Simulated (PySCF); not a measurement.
**HI⁻: the SCF solver's settings**

Aim: find out which solver settings change the answer for HI⁻.

Program: PySCF 2.14.0. Level of theory: method and basis as typed in the scripts. These are calculated values, not measurements.

## (1) The system as given

HI⁻: 2 atoms, charge -1, spin multiplicity 2.

Bond lengths: H1–I2 1.643 Å.

## (2) Base script

File input.py:

```python
from pyscf import gto, dft

mol = gto.M(
    atom='H 0 0 0; I 0 0 1.643',
    basis='def2-svp',
    ecp={'I': 'def2-svp'},
    charge=-1,
    spin=1,
    verbose=4,
)
mf = dft.UKS(mol, xc='scan')
mf.kernel()
mf.mulliken_pop()
mf.dip_moment()
print('orbital energies (hartree):', [e[max(0, n-3):n+3].round(4) for e, n in zip(mf.mo_energy, mol.nelec)])
```

Run with:

```
$ OMP_NUM_THREADS=1 python input.py
```

The log of this run is left out.

Base result: E(SCF) = -298.348722 Eh, 10 cycles, ⟨S²⟩ = 0.753.

The bond length is a typed value, not an optimised one. The dipole of an ion depends on the origin.

## (3) Level shift 0.3 hartree

Variant 1 changes level shift: none → 0.3 hartree.

File input.py:

```python
from pyscf import gto, dft

mol = gto.M(
    atom='H 0 0 0; I 0 0 1.643',
    basis='def2-svp',
    ecp={'I': 'def2-svp'},
    charge=-1,
    spin=1,
    verbose=4,
)
mf = dft.UKS(mol, xc='scan')
mf.level_shift = 0.3
mf.kernel()
mf.mulliken_pop()
mf.dip_moment()
print('orbital energies (hartree):', [e[max(0, n-3):n+3].round(4) for e, n in zip(mf.mo_energy, mol.nelec)])
```

Run with:

```
$ OMP_NUM_THREADS=1 python input.py
```

## (4) Level shift 1 hartree

Variant 2 changes level shift: none → 1 hartree.

input.py: that of step 2 with these lines changed.

```diff
@@ -11,2 +11,3 @@
 mf = dft.UKS(mol, xc='scan')
+mf.level_shift = 1.0
 mf.kernel()
```

## (5) Initial guess huckel

Variant 3 changes initial guess: minao → huckel.

input.py: that of step 2 with these lines changed.

```diff
@@ -11,2 +11,3 @@
 mf = dft.UKS(mol, xc='scan')
+mf.init_guess = 'huckel'
 mf.kernel()
```

## (6) Point-group symmetry on

Variant 4 changes point-group symmetry: off → on.

input.py: that of step 2 with these lines changed.

```diff
@@ -8,2 +8,3 @@
     spin=1,
+    symmetry=True,
     verbose=4,
```

Before running it: what results should come out? Wanted: for each run, E(SCF); from base; gap, α spin.

The runs gave:

```csv
run,E(SCF) (hartree),from base (eV),cycles,"gap, α spin (eV)"
base,-298.348722,0,10,8.46
level shift 0.3 hartree,-298.348722,0.0000,14,8.46
level shift 1 hartree,-298.348722,0.0000,29,8.46
initial guess huckel,-298.348722,0.0000,8,8.46
point-group symmetry on,-298.348722,0.0000,10,8.46
```

Distance from each run's final energy (log10 hartree) by cycle:

```csv
run,cycle 1,cycle 2,cycle 3,cycle 5,cycle 8,cycle 12
base,0.2,0.1,-1.9,-4.0,-8.7,done
level shift 0.3 hartree,0.1,-0.7,-2.0,-4.3,-6.3,-8.8
level shift 1 hartree,-0.2,-1.3,-1.8,-2.6,-3.6,-4.8
initial guess huckel,-2.3,-2.6,-4.3,-5.9,-10.9,done
point-group symmetry on,0.2,0.1,-1.9,-4.0,-8.7,done
```

The highest filled level of this anion is positive, so the basis alone holds the extra electron and these numbers hang on it. The SCF energy stays the same, to the digits that matter, with level shift 0.3 hartree or level shift 1 hartree or initial guess huckel or point-group symmetry on. The base needs 10 cycles and the run with level shift 1 hartree needs 29.

Cost: 5 timed runs behind this (inputs of 2 atoms) took 2.5 to 5.4 s of wall time each (median 2.6 s), on one thread of Arm Neoverse V1. The hosts were shared with other jobs.
